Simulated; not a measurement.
# ScSi4O: properties of a relaxed candidate

Aim: for this structure of ScSi4O, see whether it has a gap, which orbitals make up the states near it and how charge is shared.

Program: an electronic-structure code. Level of theory: DFT PBE, scalar-relativistic, plane waves, PAW. These are calculated values, not measurements.

1 further run of the same task is left out (set aside as unsound or not needed). Runs told in other sessions of the task aren't counted.

## 1. The starting structure

Symmetry: P4/mmm, No. 123, tetragonal system. Conventional cell: a = 4.976 Å, b = 4.976 Å, c = 4.694 Å, α = 90.00°, β = 90.00°, γ = 90.00°. Around Sc (site symmetry 4/mmm) lie 4 Si at 2.49 Å. Around Si (site symmetry mmm) lie 2 Si at 2.35 Å and 2 O at 2.49 Å and 2 Sc at 2.49 Å. Si (site symmetry mmm) has 2 Si at 2.35 Å in its first shell of neighbours. O (site symmetry 4/mmm) has 4 Si at 2.49 Å in its first shell of neighbours.

Coordinates:

```cif
data_structure
_symmetry_space_group_name_H-M 'P4/mmm'
_symmetry_Int_Tables_number 123
_cell_length_a 4.9762
_cell_length_b 4.9762
_cell_length_c 4.6941
_cell_angle_alpha 90.000
_cell_angle_beta 90.000
_cell_angle_gamma 90.000
_cell_volume 116.24
loop_
_atom_site_label
_atom_site_type_symbol
_atom_site_symmetry_multiplicity
_atom_site_Wyckoff_symbol
_atom_site_fract_x
_atom_site_fract_y
_atom_site_fract_z
_atom_site_occupancy
Sc1 Sc 1 b 0.00000 0.00000 0.50000 1
Si1 Si 2 e 0.00000 0.50000 0.50000 1
Si2 Si 2 f 0.00000 0.50000 0.00000 1
O1 O 1 d 0.50000 0.50000 0.50000 1
```

The cell was relaxed beforehand at this level, from a generated guess; it needn't be the stable form of this composition. At a tolerance of 0.05 Å it has space group P4/mmm (No. 123); it has 19.37 Å³/atom, an uncorrected energy of +0.58 eV/atom over the elements.

## 2. Bands, states and charges

Contents of input.yaml:

```yaml
crystal:
  lattice:
    - [4.9761960044, 0.0, 0.0]
    - [0.0, 4.9761960044, 0.0]
    - [0.0, 0.0, 4.6940846433]
  atoms:
    - { symbol: Sc, position: [0.0, 0.0, 0.5] }
    - { symbol: Si, position: [0.0, 0.5, 0.5] }
    - { symbol: Si, position: [0.5, 0.0, 0.5] }
    - { symbol: Si, position: [0.0, 0.5, 0.0] }
    - { symbol: Si, position: [0.5, 0.0, 0.0] }
    - { symbol: O, position: [0.5, 0.5, 0.5] }
basis:
  ecutwfc: 420
kpoints:
  mp_grid: { grid: [8, 8, 8] }
  band_path:
    path:
      - [[0.0, 0.0, 0.0], [0.0, 0.5, 0.0], [0.5, 0.5, 0.0], [0.0, 0.0, 0.0], [0.0, 0.0, 0.5], [0.0, 0.5, 0.5], [0.5, 0.5, 0.5], [0.0, 0.0, 0.5]]
      - [[0.0, 0.5, 0.0], [0.0, 0.5, 0.5]]
      - [[0.5, 0.5, 0.0], [0.5, 0.5, 0.5]]
    npoints: 14
hamiltonian:
  xc: pbe
scf:
  occupations: { method: gaussian, width: 0.1 }
  n_extra_bands: 15
output:
  forces: true
  stress: true
  eigenvalues: true
  populations: true
  dos: { projected: true, de: 0.02, nscf_kmesh: { grid: [10, 10, 10] } }
  bader: true
```

Launch:

```
$ dft run input.yaml --threads 1 --pin off --max-ram 2560MiB --backend cpu --events-out ev --progress --plain --runs-dir out
```

Output:

```text
Warning: RAYON_NUM_THREADS=1 ignored (pool sized by the plan → 1); use --threads N
scf.n_extra_bands = 15 over 17 filled bands (N_el = 33.0): the run solves 32 bands
Engine: dft, x86_64-unknown-linux-gnu
Pseudopotentials: kind: paw
Pseudopotential: Sc, paw, valence charge 11, recommended cutoff 420 eV (normal), Sc.paw
Pseudopotential: Si, paw, valence charge 4, recommended cutoff 420 eV (normal), Si.paw
Pseudopotential: O, paw, valence charge 6, recommended cutoff 420 eV (normal), O.paw
Functional definition: PBE
  parameter kappa = 0.804
  parameter beta = 0.06672455060314922
  exchange = pbe_x(kappa = kappa, mu = beta*pi^2/3)
  correlation = pbe_c(beta = beta)
Crystal: 6 atoms, lattice volume = 116.237 Å³
Basis set: ecut = 420 eV, 2291 PW (Γ), exchange–correlation on 72×72×64 points (8 copies of the dense FFT grid, shifted against one another)
Bands: 32, of which v1, the nominal top of the filled ones, is band 17 counted from 1 (16 counted from 0)
Symmetry: 16 space group operations
Space group: P4/mmm (ITA 123), of the structure as read, at distance tolerance 4.9e-5 Å
k-points: 75 of 512
Non-local potential: Sc, projectors of the file, l = 0: 3, l = 1: 2, l = 2: 3, l = 3: 1
Non-local potential: Si, projectors of the file, l = 0: 2, l = 1: 2, l = 2: 2
Non-local potential: O, projectors of the file, l = 0: 2, l = 1: 2, l = 2: 1
PAW form: soft (Blöchl's): semilocal exchange-correlation on the pseudo side does not see the compensation charge
PAW one-centre angular grid: Sc, 590 points (default); XC on 64 Gauss nodes
PAW one-centre angular grid: Si, 110 points (default); XC on 64 Gauss nodes
PAW one-centre angular grid: O, 110 points (default); XC on 64 Gauss nodes
Initial density: superposition of atomic densities (neutral atoms: chi_scale 0, normalization atom), corrected by the library's trained network
Initial wavefunctions: pseudopotential atomic-orbital guess
Functional: x = pbe(κ = 0.804, μ = 0.2195149727645171), c = pbe(β = 0.06672455060314922)
SCF iter   1: F=—  HF=-5240.537717 eV  |F-HF|=—  |Δ(HF+E_count)|=         —  Δρ=5.30e-3  dr2=5.71e-2  ethr=1.77e-3  ⟨swp⟩=6.3  Hψ=12589  notcnv=0  defer=143
preconditioner: auto → Kerker (q_TF=auto, 2.212 Å⁻¹)  [metal: Δε(μ)=0.020 eV  Ē_g=9.130 eV  σ=0.100 eV  W_gap=0.11  n_scr=18 (ndim 8)  ℏωp=17.2 eV  f_vac=0.000  D(μ)=3.03/eV (n_scr^D=18)]
SCF iter   2: F=—  HF=-5240.529724 eV  |F-HF|=—  |Δ(HF+E_count)|=   7.99e-3  Δρ=3.14e-3  dr2=2.11e-2  ethr=1.73e-4  ⟨swp⟩=1.0  Hψ=3000  notcnv=0  defer=160
SCF iter   3: F=—  HF=-5240.525583 eV  |F-HF|=—  |Δ(HF+E_count)|=   4.14e-3  Δρ=6.84e-4  dr2=6.60e-4  ethr=6.40e-5  ⟨swp⟩=2.1  Hψ=2504  notcnv=0  defer=160
SCF iter   4: F=—  HF=-5240.525582 eV  |F-HF|=—  |Δ(HF+E_count)|=   2.86e-7  Δρ=2.14e-4  dr2=9.56e-5  ethr=2.00e-6  ⟨swp⟩=2.1  Hψ=2354  notcnv=0  defer=160
SCF iter   5: F=—  HF=-5240.525545 eV  |F-HF|=—  |Δ(HF+E_count)|=   3.69e-5  Δρ=5.76e-5  dr2=7.51e-6  ethr=2.90e-7  ⟨swp⟩=2.6  Hψ=2613  notcnv=0  defer=160
SCF iter   6: F=—  HF=-5240.525548 eV  |F-HF|=—  |Δ(HF+E_count)|=   2.35e-6  Δρ=1.66e-5  dr2=5.26e-7  ethr=2.27e-8  ⟨swp⟩=2.5  Hψ=2572  notcnv=0  defer=160
SCF iter   7: F=-5240.525548 eV  HF=-5240.525548 eV  |F-HF|=1.02e-8  |Δ(HF+E_count)|=   4.44e-7  Δρ=3.51e-6  dr2=2.58e-8  ethr=3.03e-10  ⟨swp⟩=10.7  Hψ=12871  notcnv=0
SCF 1 converged in 7 iterations: F = -5240.525548 eV  dr2 = 2.58e-8
NSCF: frozen V_eff on 129 k-points
NSCF: frozen V_eff on 126 k-points
SCF converged after 7 iterations
Free energy (F): -5240.525548 eV
Harris-Foulkes:  -5240.525548 eV  (|F-HF|=1.02e-8)
Internal energy: -5240.509377 eV  (E = F + TS)
E sigma→0 (E₀):  -5240.517462 eV
Entropy (-TS):   -0.016172 eV (-2.695 meV/atom)
Fermi energy:    6.447041 eV
--- Per-component energies (eV) ---
  E_band       = -180.432803
  E_kinetic    = 586.656984
  E_local      = -1641.015560  (includes V_loc(G=0)·N_el)
  E_nonlocal   = 236.191538
  E_hartree    = 600.833970
  E_xc         = -395.547381
  E_vxc        = -405.513976  (∫ρ·V_xc dr)
  E_paw        = -3161.399959  (= ΣΔE_a)
  E_vpaw       = -158.419141  (= ΣTr[D̂ρ^β])
  E_aug_tail   = 0.002292  (compensation charges beyond the density's cutoff)
  E_ewald      = -1466.231261
  E_smearing   = -0.016172  (= −TS)
  E_closure    = -0.000000  (closes the sum)
  Σ components = -5240.525548   (vs F -5240.525548, Δ=0.00e0)
--- Forces (eV/Å), atoms counted from 1 ---
  atom   1  Sc    -0.00000000    -0.00000000     0.00000000
  atom   2  Si     0.00000000     0.00000000     0.00000000
  atom   3  Si    -0.00000000     0.00000000     0.00000000
  atom   4  Si     0.00000000     0.00000000     0.00000000
  atom   5  Si     0.00000000     0.00000000     0.00000000
  atom   6  O      0.00000000    -0.00000000     0.00000000
  max |Σ_I F_I| component: 2.91e-30 eV/Å
--- Stress (GPa, compression-positive) ---
        0.034502       0.000000       0.000000
        0.000000       0.034502       0.000000
        0.000000       0.000000       0.020121
  P = ⅓ Tr σ = 0.0297 GPa (0.297 kbar)
--- Band table (eV; the first three rows and the last of 75) ---
  k-point 0: bands = ["-42.8810", "-21.6476", "-21.5631", "-21.5631", "-10.3137", "-3.8134", "-2.3534", "1.6965", "1.9573", "1.9573", "2.3002", "3.3193", "4.2828", "5.0124", "5.0124", "5.3885", "7.1239", "7.3071", "7.3071", "7.6625", "7.6625", "7.8200", "9.8770", "9.8770", "9.9990", "10.5325", "12.2932", "12.7606", "12.7606", "12.8100", "12.8100", "13.0204"]
  k-point 1: bands = ["-42.8810", "-21.6481", "-21.5630", "-21.5630", "-10.3105", "-3.7235", "-2.2552", "0.6513", "2.0070", "2.0070", "2.3597", "3.4251", "4.9513", "4.9513", "5.3488", "5.4036", "7.0230", "7.0230", "7.1476", "7.8501", "7.8501", "7.9749", "9.9303", "9.9303", "10.0431", "10.4582", "12.0104", "12.0104", "12.3525", "12.9732", "13.6228", "13.6228"]
  k-point 2: bands = ["-42.8809", "-21.6495", "-21.5629", "-21.5629", "-10.3026", "-3.4541", "-1.9632", "-0.5008", "1.1853", "2.1415", "2.1415", "4.5590", "4.7581", "4.7581", "5.7009", "6.7133", "6.7133", "6.7809", "7.2068", "7.9781", "7.9781", "8.4376", "10.0398", "10.0398", "10.1902", "10.2240", "11.3328", "11.3328", "12.2965", "12.8479", "13.7352", "14.7286"]
  k-point 74: bands = ["-42.8803", "-21.6508", "-21.5709", "-21.5709", "-10.2226", "-1.7491", "-1.7491", "-1.5416", "-1.5416", "2.8855", "3.0947", "3.3424", "4.7738", "4.7738", "4.9191", "5.1297", "6.5196", "8.4420", "8.4420", "8.4688", "9.0520", "9.4456", "9.5127", "10.5928", "10.5928", "10.6936", "10.7638", "10.7638", "14.5260", "14.5629", "14.5629", "15.3964"]
--- Löwdin populations: 6 sites ---
  site symbol       q [e]
     0     Sc     10.2509
     1     Si      3.9232
     2     Si      3.9232
     3     Si      3.9486
     4     Si      3.9486
     5      O      6.6760
  spilling = 0.009988 (of n_electrons = 33.000000)
--- Bader charges: 6 sites ---
  site symbol  charge [e]  shift [e]
     0     Sc      1.3802     0.0010
     1     Si     -0.0846     0.0029
     2     Si     -0.0846     0.0029
     3     Si     -0.0981     0.0036
     4     Si     -0.0981     0.0036
     5      O     -1.0147     0.0004
  estimated error of the sums over rays = 4.6e-4 e
```

Wall time 3.2 min (1 thread of Intel Xeon at 2.50GHz (Skylake/Cascade Lake), shared host); peak memory 0.6 GiB.

By site:

```csv
atom,Löwdin electrons,Bader charge (e),Bader volume (Å³)
Sc1,10.25,+1.38,12.0
Si2,3.92,-0.08,18.2
Si3,3.92,-0.08,18.2
Si4,3.95,-0.10,26.0
Si5,3.95,-0.10,26.0
O6,6.68,-1.01,15.9
```

The Löwdin counts miss 0.33 of the 33 electrons, which the atomic orbitals do not span, so they are no charges.

bands.tsv at the labelled points (eV, zero at the Fermi level; the bands nearest the Fermi level):

```tsv
point	band 13	band 14	band 15	band 16	band 17	band 18	band 19	band 20
Γ	-2.16	-1.44	-1.44	-1.06	0.68	0.86	0.86	1.22
X	-2.72	-2.10	-1.35	-1.06	-0.71	0.32	0.44	0.99
M	-3.00	-1.93	-1.79	-0.88	-0.64	-0.64	0.90	1.59
Γ	-2.16	-1.44	-1.44	-1.06	0.68	0.86	0.86	1.22
Z	-2.08	-1.58	0.10	0.10	0.85	1.11	1.53	1.53
R	-1.47	-1.39	-0.93	-0.65	-0.04	0.75	1.20	1.33
A	-1.67	-1.67	-1.53	-1.32	0.07	2.00	2.00	2.02
Z	-2.08	-1.58	0.10	0.10	0.85	1.11	1.53	1.53
X	-2.72	-2.10	-1.35	-1.06	-0.71	0.32	0.44	0.99
R	-1.47	-1.39	-0.93	-0.65	-0.04	0.75	1.20	1.33
M	-3.00	-1.93	-1.79	-0.88	-0.64	-0.64	0.90	1.59
A	-1.67	-1.67	-1.53	-1.32	0.07	2.00	2.00	2.02
```

Counts of states by energy window (eV from the Fermi level), total and by projection:

```
from  to  total  Sc 3d  Si 3s  Si 3p  O 2p
  -8  -7   1.18   0.05   0.60   0.47  0.03
  -7  -6   1.01   0.04   0.44   0.47  0.03
  -6  -5   0.90   0.05   0.32   0.47  0.05
  -5  -4   1.93   0.09   0.23   1.09  0.47
  -4  -3   3.04   0.21   0.21   1.64  0.83
  -3  -2   3.44   0.32   0.38   1.47  1.14
  -2  -1   4.03   0.54   0.21   1.75  1.38
  -1   0   3.45   0.49   0.37   1.71  0.72
   0   1   3.96   1.12   0.34   1.88  0.41
   1   2   4.97   2.35   0.29   1.73  0.26
   2   3   2.83   1.33   0.16   0.99  0.07
   3   4   4.52   1.58   0.28   2.05  0.11
   4   5   3.45   0.60   0.29   1.53  0.15
   5   6   2.98   0.29   0.16   1.10  0.09
```

A further 14 or so states lie below the table's range.

## 3. Changed: ecutwfc 200 eV, xc pbesol

Contents of input.yaml:

```yaml
crystal:
  lattice:
    - [4.9761960044, 0.0, 0.0]
    - [0.0, 4.9761960044, 0.0]
    - [0.0, 0.0, 4.6940846433]
  atoms:
    - { symbol: Sc, position: [0.0, 0.0, 0.5] }
    - { symbol: Si, position: [0.0, 0.5, 0.5] }
    - { symbol: Si, position: [0.5, 0.0, 0.5] }
    - { symbol: Si, position: [0.0, 0.5, 0.0] }
    - { symbol: Si, position: [0.5, 0.0, 0.0] }
    - { symbol: O, position: [0.5, 0.5, 0.5] }
basis:
  ecutwfc: "200 eV"
kpoints:
  mp_grid: { grid: [8, 8, 8] }
hamiltonian:
  xc: pbesol
scf:
  occupations: { method: gaussian, width: 0.1 }
output:
  forces: true
  eigenvalues: true
  stress: true
```

Launch:

```
$ dft run input.yaml --threads 1 --pin off --max-ram 2560MiB --backend cpu --events-out ev --progress --plain --runs-dir out
```

Output, cut to the lines that bear on the results:

```text
Warning: basis.ecutwfc = 200 eV is below the records' recommended 420 eV, and the density's cutoff is lower with it unless basis.ecutrho_ratio is high enough to keep the records' density cutoff: compare with a run at a higher cutoff
Warning: RAYON_NUM_THREADS=1 ignored (pool sized by the plan → 1); use --threads N
[...]
Pseudopotentials: kind: paw
Pseudopotential: Sc, paw, valence charge 11, recommended cutoff 420 eV (normal), Sc.paw
Pseudopotential: Si, paw, valence charge 4, recommended cutoff 420 eV (normal), Si.paw
Pseudopotential: O, paw, valence charge 6, recommended cutoff 420 eV (normal), O.paw
Functional definition: PBEsol
[...]
Crystal: 6 atoms, lattice volume = 116.237 Å³
Basis set: ecut = 200 eV, 727 PW (Γ), exchange–correlation on 48×48×48 points (8 copies of the dense FFT grid, shifted against one another)
Bands: 23, of which v1, the nominal top of the filled ones, is band 17 counted from 1 (16 counted from 0)
Symmetry: 16 space group operations
[...]
k-points: 75 of 512
[...]
SCF iter   1: F=—  HF=-5144.565598 eV  |F-HF|=—  |Δ(HF+E_count)|=         —  Δρ=9.78e-2  dr2=1.09e1  ethr=1.77e-3  ⟨swp⟩=5.6  Hψ=8411  notcnv=0
[...]
SCF iter   9: F=-5143.125564 eV  HF=-5143.125564 eV  |F-HF|=4.80e-9  |Δ(HF+E_count)|=   5.87e-9  Δρ=3.17e-6  dr2=1.76e-8  ethr=3.03e-10  ⟨swp⟩=8.9  Hψ=6299  notcnv=0
[...]
SCF converged after 9 iterations
Free energy (F): -5143.125564 eV
[...]
E sigma→0 (E₀):  -5143.118020 eV
Entropy (-TS):   -0.015088 eV (-2.515 meV/atom)
Fermi energy:    6.430086 eV
[...]
--- Forces (eV/Å), atoms counted from 1 ---
  atom   1  Sc    -0.00000000     0.00000000     0.00000000
  atom   2  Si     0.00000000     0.00000000     0.00000000
  atom   3  Si    -0.00000000     0.00000000     0.00000000
  atom   4  Si     0.00000000     0.00000000     0.00000000
  atom   5  Si    -0.00000000     0.00000000     0.00000000
  atom   6  O      0.00000000    -0.00000000     0.00000000
[...]
--- Stress (GPa, compression-positive) ---
       -1.696065       0.000000       0.000000
        0.000000      -1.696065       0.000000
        0.000000       0.000000       0.076357
  P = ⅓ Tr σ = -1.1053 GPa (-11.053 kbar)
--- Band table (eV; the first three rows and the last of 75) ---
[... band rows left out ...]
[...]
```

Run time: 11 s. Hardware: 1 thread of Intel Xeon at 2.50GHz (Skylake/Cascade Lake), shared host; peak memory 0.37 GiB.

```csv
run,ending,energy change,pressure (GPa),gap (eV),force (eV/Å),cycles,time
step 2,converged,-,0.0,0.00,0.00,7,3.2 min
variant,converged,not comparable,-1.1,0.00,0.00,9,11 s
```

After a change of functional the difference of the totals has no physical meaning; the pressure goes from 0.0 to -1.1 GPa. The cutoff changed too. The cutoff is under what these potentials recommend, as the log warns, so basis error is mixed in.

## 4. Outcome

| quantity | value |
| --- | --- |
| gap | none (metal) |
| states at the Fermi level | 3.02 per eV per cell |
| Bader charges | Sc +1.38, Si -0.10 to -0.08, O -1.01 e |

**Reading.** There is no gap at this level. Of the projected weight within 0.25 eV of the Fermi level, the largest part is Si 3p (55 %) and Sc 3d (17 %). Bader charges go up to 1.4 e. Spin polarisation is off in the runs that give these values; a magnetic solution could lie lower.
